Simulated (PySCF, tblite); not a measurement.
**C4H9B2NO2: geometry, infrared bands and NMR shifts**

Aim: predict the infrared bands and NMR shifts of C4H9B2NO2 (`CNB1COC=CBO1`).

The runs use tblite 0.8.0 and PySCF 2.14.0, with density-fitted response routines of our own; the level of theory stands in each step. All values are computed, except where a source is named. Atoms count from 0, in the outputs and in this text.

**1. Starting geometry**

18 atoms, charge 0, multiplicity 1; geometry from: force field or distance geometry start.

Bonds of the start (Å): C0–N1 1.47, N1–B2 1.54, B2–C3 1.59, C3–O4 1.40, O4–C5 1.41, C5–C6 1.32, C6–B7 1.58, B7–O8 1.45, O8–B2 1.47, C0–H9 1.11, C0–H10 1.11, C0–H11 1.11, N1–H12 1.02, C3–H13 1.12, C3–H14 1.13, C5–H15 1.07, C6–H16 1.08, B7–H17 1.19.

**2. Relaxing the molecule with GFN2-xTB**

The job: settings as JSON, then the geometry in Å.

```
{"job": {"kind": "relax", "xc": "GFN2-xTB", "basis": "xTB"}, "charge": 0, "multiplicity": 1}
C      2.663500     0.683400    -0.219500
N      1.226100     0.602800    -0.511800
B      0.519600    -0.350700     0.462100
C     -0.087100    -1.639800    -0.233500
O     -1.460400    -1.548200    -0.509900
C     -2.302300    -0.419500    -0.551700
C     -2.254100     0.658100     0.212800
B     -1.261900     1.015200     1.395300
O      0.004200     0.364000     1.642500
H      2.868700     0.765500     0.872000
H      3.194800    -0.172200    -0.690400
H      3.066100     1.606100    -0.689800
H      1.143100     0.237300    -1.458200
H      0.417900    -1.858600    -1.209900
H      0.120100    -2.500500     0.474900
H     -3.082000    -0.437800    -1.291000
H     -3.014500     1.397200    -0.001500
H     -1.770800     1.604000     2.296100
```

Run with:

```bash
OMP_NUM_THREADS=1 python probes_run.py task.json out
```

One launch serves the whole session: the jobs run in the order shown.

What it wrote:

```text
step      E/eV     max force
  0    -725.83180    3.954
  1    -726.43573    2.245
  2    -726.77122    1.507
  3    -726.87990    1.159
  4    -726.98658    0.576
  5    -727.01975    0.513
  6    -727.05509    0.413
  7    -727.08431    0.403
  8    -727.12732    0.577
  9    -727.16406    0.581
 10    -727.20135    0.425
 11    -727.23939    0.457
 12    -727.28848    0.550
 13    -727.36174    0.562
 14    -727.44515    0.746
 15    -727.51167    0.767
 16    -727.58145    0.659
 17    -727.65866    0.633
 18    -727.72326    0.739
 19    -727.77954    0.715
 20    -727.83801    0.905
 21    -727.88395    0.628
 22    -727.92321    0.438
 23    -727.94632    0.393
 24    -727.97467    0.444
 25    -728.00659    0.369
 26    -728.03435    0.389
 27    -728.05357    0.410
 28    -728.06603    0.227
 29    -728.07753    0.286
 30    -728.08929    0.232
 31    -728.09806    0.219
 32    -728.10500    0.265
 33    -728.11097    0.187
 34    -728.11843    0.180
 35    -728.12514    0.160
 36    -728.13034    0.169
 37    -728.13386    0.122
 38    -728.13713    0.128
 39    -728.14077    0.134
 40    -728.14434    0.154
 41    -728.14721    0.158
 42    -728.14940    0.123
 43    -728.15150    0.144
 44    -728.15401    0.130
 45    -728.15635    0.127
 46    -728.15814    0.102
 47    -728.15953    0.078
 48    -728.16089    0.100
 49    -728.16231    0.108
 50    -728.16370    0.096
 51    -728.16478    0.073
 52    -728.16554    0.066
 53    -728.16612    0.061
 54    -728.16662    0.052
 55    -728.16703    0.053
 56    -728.16739    0.048
 57    -728.16779    0.048
 58    -728.16835    0.069
 59    -728.16911    0.094
 60    -728.17000    0.097
 61    -728.17085    0.078
 62    -728.17167    0.070
 63    -728.17255    0.065
 64    -728.17355    0.072
 65    -728.17451    0.064
 66    -728.17537    0.076
 67    -728.17612    0.070
 68    -728.17700    0.076
 69    -728.17783    0.069
 70    -728.17882    0.076
 71    -728.17959    0.073
 72    -728.18021    0.056
 73    -728.18070    0.050
 74    -728.18117    0.043
 75    -728.18155    0.047
 76    -728.18187    0.041
 77    -728.18213    0.037
 78    -728.18236    0.037
 79    -728.18258    0.026
 80    -728.18274    0.022
 81    -728.18285    0.026
 82    -728.18295    0.028
 83    -728.18307    0.024
 84    -728.18322    0.031
 85    -728.18339    0.037
 86    -728.18356    0.035
 87    -728.18372    0.025
 88    -728.18387    0.028
 89    -728.18399    0.024
 90    -728.18410    0.018
 91    -728.18417    0.014
 92    -728.18421    0.012
 93    -728.18424    0.012
 94    -728.18426    0.008
```

The steps of the relaxation: (not every step is listed)

| step | energy from step 0 (eV) | largest force (eV/Å) |
| --- | --- | --- |
| 0 | 0.0000 | 3.9542 |
| 1 | -0.6039 | 2.2449 |
| 2 | -0.9394 | 1.5069 |
| 3 | -1.0481 | 1.1595 |
| 4 | -1.1548 | 0.5762 |
| 5 | -1.1880 | 0.5129 |
| 6 | -1.2233 | 0.4134 |
| 7 | -1.2525 | 0.4026 |
| 8 | -1.2955 | 0.5771 |
| 16 | -1.7496 | 0.6587 |
| 24 | -2.1429 | 0.4439 |
| 32 | -2.2732 | 0.2653 |
| 40 | -2.3125 | 0.1536 |
| 48 | -2.3291 | 0.0997 |
| 56 | -2.3356 | 0.0475 |
| 64 | -2.3417 | 0.0719 |
| 72 | -2.3484 | 0.0563 |
| 80 | -2.3509 | 0.0218 |
| 88 | -2.3521 | 0.0278 |
| 89 | -2.3522 | 0.0238 |
| 90 | -2.3523 | 0.0177 |
| 91 | -2.3524 | 0.0142 |
| 92 | -2.3524 | 0.0115 |
| 93 | -2.3524 | 0.0121 |
| 94 | -2.3525 | 0.0084 |

Distances of close pairs at the start and the end, largest changes first:

| bond | before (Å) | after (Å) | change (Å) |
| --- | --- | --- | --- |
| N1–B2 | 1.535 | 1.391 | -0.145 |
| B2–O8 | 1.473 | 1.353 | -0.120 |
| B7–O8 | 1.445 | 1.345 | -0.100 |
| O4–C5 | 1.409 | 1.340 | -0.069 |
| C6–B7 | 1.584 | 1.548 | -0.037 |
| C3–H14 | 1.134 | 1.099 | -0.035 |
| B2–C3 | 1.585 | 1.619 | +0.033 |
| C3–H13 | 1.121 | 1.092 | -0.029 |

The next job starts from the end point, and lists it.

**3. Vibrational analysis with GFN2-xTB**

The job: settings as JSON, then the geometry in Å.

```
{"job": {"kind": "ir", "xc": "GFN2-xTB", "basis": "xTB"}, "charge": 0, "multiplicity": 1}
C      2.694897     0.971250    -0.242027
N      1.788233    -0.120662    -0.528403
B      0.573243    -0.362034     0.103370
C     -0.394985    -1.574901    -0.357177
O     -1.489064    -1.102027    -1.147191
C     -2.356129    -0.220725    -0.630490
C     -2.312587     0.498556     0.505128
B     -1.121656     0.719128     1.468608
O      0.142511     0.417254     1.122113
H      2.283554     1.554179     0.578167
H      3.677297     0.590597     0.047948
H      2.813838     1.618813    -1.114662
H      2.114533    -0.724706    -1.266550
H      0.083859    -2.326697    -0.988541
H     -0.805633    -2.079429     0.528214
H     -3.213912    -0.165802    -1.297652
H     -3.217385     1.062729     0.697755
H     -1.269373     1.250795     2.509732
```

What it wrote:

```text
mode    cm-1     km/mol
  1      62.1      0.69
  2     125.9      1.18
  3     144.7      0.31
  4     165.2      1.38
  5     210.8      2.18
  6     218.3      3.43
  7     283.0      2.51
  8     318.9      2.07
  9     406.4      7.62
 10     470.2     13.35
 11     507.0     26.50
 12     612.8     48.66
 13     628.5     60.85
 14     712.5     36.09
 15     721.7     14.06
 16     781.7      3.86
 17     818.1     79.59
 18     855.6     23.63
 19     863.1     26.16
 20     930.3     17.97
 21     940.1     13.08
 22    1020.8      7.86
 23    1059.9     37.98
 24    1097.3     10.39
 25    1109.2     56.95
 26    1111.4      1.51
 27    1179.3    124.18
 28    1216.4     14.18
 29    1276.0    243.73
 30    1278.1     52.22
 31    1295.3     22.25
 32    1319.1    174.16
 33    1375.5     98.60
 34    1404.3     13.86
 35    1455.3     30.17
 36    1462.1    186.49
 37    1477.2      7.00
 38    1498.6    128.59
 39    1624.2    425.07
 40    2562.8    228.68
 41    2891.6     47.40
 42    2948.4     43.64
 43    2968.6     66.48
 44    2975.4     43.02
 45    2989.8     46.74
 46    3044.8     65.01
 47    3047.0      9.29
 48    3463.8      4.41
```

The strongest bands and the atoms that carry them (share of the mass-weighted mode):

| cm⁻¹ | km/mol | atoms |
| --- | --- | --- |
| 1179 | 124.2 | B2 26 %, H17 15 %, O8 12 %, N1 10 % |
| 1276 | 243.7 | B7 39 %, H16 25 %, O8 21 % |
| 1319 | 174.2 | H12 37 %, B2 25 % |
| 1376 | 98.6 | H15 35 %, C6 22 %, H16 17 %, C5 12 % |
| 1462 | 186.5 | N1 23 %, B2 22 %, H10 18 %, H11 17 % |
| 1499 | 128.6 | H11 30 %, H10 30 %, N1 17 %, B2 12 % |
| 1624 | 425.1 | C5 52 %, C6 39 % |
| 2563 | 228.7 | H17 92 % |

**4. Shielding tensors: PBE0/pcSseg-1**

Same as in step 3 but for these lines:

```diff
@@ -1,2 +1,2 @@
-{"job": {"kind": "ir", "xc": "GFN2-xTB", "basis": "xTB"}, "charge": 0, "multiplicity": 1}
+{"job": {"kind": "nmr", "xc": "PBE0", "basis": "pcSseg-1"}, "charge": 0, "multiplicity": 1}
 C      2.694897     0.971250    -0.242027
```

With the program's defaults for keys left out, this is: GIAO PBE0/pcSseg-1 NMR shielding, non-relativistic, gas phase.

What it wrote:

```text
coarse grid: 15336 points
cycle   1  E = -412.1366467592  dE =  1.399e+00  |g| = 7.938e-01  |ddm| = 3.723e+00
cycle   2  E = -411.9979865783  dE =  1.387e-01  |g| = 1.175e+00  |ddm| = 1.351e+00
cycle   3  E = -412.2569455160  dE = -2.590e-01  |g| = 1.377e-01  |ddm| = 8.658e-01
cycle   4  E = -412.2602660995  dE = -3.321e-03  |g| = 5.544e-02  |ddm| = 1.209e-01
cycle   5  E = -412.2608588470  dE = -5.927e-04  |g| = 1.487e-02  |ddm| = 4.130e-02
cycle   6  E = -412.2608993555  dE = -4.051e-05  |g| = 5.232e-03  |ddm| = 1.263e-02
cycle   7  E = -412.2609051348  dE = -5.779e-06  |g| = 8.967e-04  |ddm| = 4.232e-03
final grid: 149008 points
cycle   8  E = -412.3292347797  dE = -4.272e-05  |g| = 1.478e-02  |ddm| = 2.943e-02
cycle   9  E = -412.3291605057  dE =  7.427e-05  |g| = 2.484e-02  |ddm| = 2.439e-02
cycle  10  E = -412.3292759725  dE = -1.155e-04  |g| = 2.439e-03  |ddm| = 1.697e-02
cycle  11  E = -412.3292773978  dE = -1.425e-06  |g| = 4.543e-04  |ddm| = 2.395e-03
cycle  12  E = -412.3292774372  dE = -3.937e-08  |g| = 2.185e-04  |ddm| = 5.105e-04
cycle  13  E = -412.3292774473  dE = -1.013e-08  |g| = 3.417e-05  |ddm| = 1.681e-04
cycle  14  E = -412.3292774475  dE = -1.949e-10  |g| = 1.545e-05  |ddm| = 3.463e-05
converged SCF energy = -412.3292774475

GIAO shielding tensors (ppm)
atom      isotropic    diamagn.    paramagn.     s11        s22        s33       span
  0 C      156.812     243.076     -86.264    132.289    152.491    185.656     53.367
  1 N      169.728     322.987    -153.259     96.448    203.415    209.320    112.872
  2 B       77.354     197.175    -119.821     43.804     93.454     94.805     51.002
  3 C      119.419     253.072    -133.653     90.113    108.828    159.316     69.204
  4 O      162.094     396.013    -233.919    -13.117    168.331    331.068    344.186
  5 C       13.537     246.913    -233.376    -97.751     38.083    100.279    198.030
  6 C       79.780     263.294    -183.514    -32.425    108.845    162.920    195.345
  7 B       60.264     192.751    -132.487     17.880     56.880    106.031     88.152
  8 O       98.692     396.037    -297.345    -57.382     20.775    332.684    390.066
  9 H       27.993      29.252      -1.259     23.138     28.829     32.011      8.873
 10 H       29.008      26.618       2.390     23.992     26.837     36.196     12.204
 11 H       28.998      27.992       1.006     24.016     26.994     35.984     11.967
 12 H       28.543      33.754      -5.211     20.961     29.922     34.745     13.784
 13 H       27.693      32.227      -4.534     23.725     27.866     31.489      7.763
 14 H       28.267      31.939      -3.672     24.752     27.508     32.541      7.789
 15 H       24.586      28.710      -4.124     20.470     25.861     27.426      6.956
 16 H       26.593      30.722      -4.129     25.149     26.365     28.264      3.115
 17 H       26.457      30.221      -3.765     24.405     26.686     28.279      3.875
```

Wall time 54 s (1 thread of Arm Neoverse N1, shared host); peak memory 0.87 GiB.

The references, computed at this level on geometries of the same kind, shield at (ppm): 1H TMS 31.72, 13C TMS 186.9, 15N NH3 267.7, 17O H2O 336.1, 11B BF3·OEt2 100.1. Their shielding less the atom's gives the shift. The references are single molecules in the gas phase, so shifts against H2O, NH3, PH3, H3PO4 or CFCl3 are not on the usual liquid scales and can be off by tens of ppm. Atoms listed in one row are averaged.

| atoms | environment | σ (ppm) | δ (ppm) | δ scaled to CDCl3 |
| --- | --- | --- | --- | --- |
| C5 | alkene carbon bearing oxygen | 13.5 | 173.4 | 167.3 |
| C6 | β carbon of an enol-ether or enamine type C=C | 79.8 | 107.1 | 102.7 |
| C3 | sp3 CH2 bonded to B and O | 119.4 | 67.5 | 64.0 |
| C0 | methyl carbon bonded to N | 156.8 | 30.1 | 27.5 |
| H15 | hydrogen on an alkene carbon bearing oxygen | 24.59 | 7.13 | 6.83 |
| H17 | hydrogen on a boron bonded to C, O, in a 7-membered ring | 26.46 | 5.26 | – |
| H16 | hydrogen on a β carbon of an enol-ether or enamine type C=C | 26.59 | 5.12 | 4.94 |
| H13, H14 | hydrogen on an sp3 CH2 bonded to B and O | 27.98 | 3.74 | 3.63 |
| H12 | hydrogen on a nitrogen bonded to C, B | 28.54 | 3.17 | – |
| H9, H10, H11 | hydrogen on a methyl carbon bonded to N | 28.67 | 3.05 | 2.98 |
| N1 | nitrogen bonded to C, B, H | 169.7 | 98.0 | – |
| B7 | boron bonded to C, O, H, in a 7-membered ring | 60.3 | 39.8 | – |
| B2 | boron bonded to C, N, O, in a 7-membered ring | 77.4 | 22.7 | – |
| O8 | oxygen bonded to 2 B, in a 7-membered ring | 98.7 | 237.4 | – |
| O4 | ether oxygen | 162.1 | 174.0 | – |

The scaled column applies a straight-line fit of computed shieldings to shifts measured in CDCl3 (root-mean-square error 0.16 ppm for H, 1.9 ppm for C).

The run also stored atomic charges by several schemes (e):

| atoms | Mulliken | IAO | Hirshfeld | ESP fit |
| --- | --- | --- | --- | --- |
| C0 | -0.10 | -0.30 | -0.06 | -0.07 |
| N1 | -0.53 | -0.39 | -0.17 | -0.40 |
| B2 | 0.58 | 0.38 | 0.21 | 0.41 |
| C3 | -0.16 | -0.22 | -0.07 | -0.31 |
| O4 | -0.45 | -0.30 | -0.10 | -0.27 |
| C5 | 0.20 | 0.11 | 0.05 | 0.31 |
| C6 | -0.49 | -0.42 | -0.18 | -0.72 |
| B7 | 0.44 | 0.23 | 0.16 | 0.67 |
| O8 | -0.48 | -0.41 | -0.21 | -0.46 |

Mayer bond orders: C0–N1 0.95, N1–B2 1.31, B2–C3 0.91, C3–O4 0.83, O4–C5 1.12, C5–C6 1.73, C6–B7 1.02, B7–O8 1.14, O8–B2 1.04.

Ring of atoms B2, C3, O4, C5, C6, B7, O8: NICS(0) -0.4, NICS(1) -2.1, NICS(1)zz 0.0 ppm (means of both faces).

**5. Summary of results**

| quantity | value |
| --- | --- |
| strongest single infrared mode (GFN2-xTB) | 1624 cm⁻¹, 425 km/mol |
| zero-point energy (GFN2-xTB) | 87.1 kcal/mol |
| 13C shifts against TMS (PBE0/pcSseg-1) | 173.4, 107.1, 67.5, 30.1 ppm |
| 1H shifts against TMS (PBE0/pcSseg-1, means over atoms taken as alike) | 7.13, 5.26, 5.12, 3.74, 3.17, 3.05 ppm |
| 15N shifts against NH3 (PBE0/pcSseg-1) | 98.0 ppm |
| 11B shifts against BF3·OEt2 (PBE0/pcSseg-1) | 39.8, 22.7 ppm |
| 17O shifts against H2O (PBE0/pcSseg-1) | 237.4, 174.0 ppm |

**Reading.** The optimisation took 94 steps and gained 2.352 eV; among the close pairs (by a distance rule), N1–B2 changed most, from 1.535 to 1.391 Å. No mode is imaginary among the 48: a minimum at this level. The strongest single mode, at 1624 cm⁻¹, moves mainly C5 and C6. GFN2-xTB is a fitted tight-binding method: band positions and strengths are rough. Its intensities can rank the bands wrongly. C5 (alkene carbon bearing oxygen) lies farthest downfield among carbon, at 173.4 ppm; an sp2 carbon further deshielded by the attached heteroatom. The most deshielded hydrogen is H15 (hydrogen on an alkene carbon bearing oxygen), at 7.13 ppm: olefinic region. At PBE0/pcSseg-1: Shielding is most anisotropic at O8 (span 390 ppm, paramagnetic term -297 ppm).
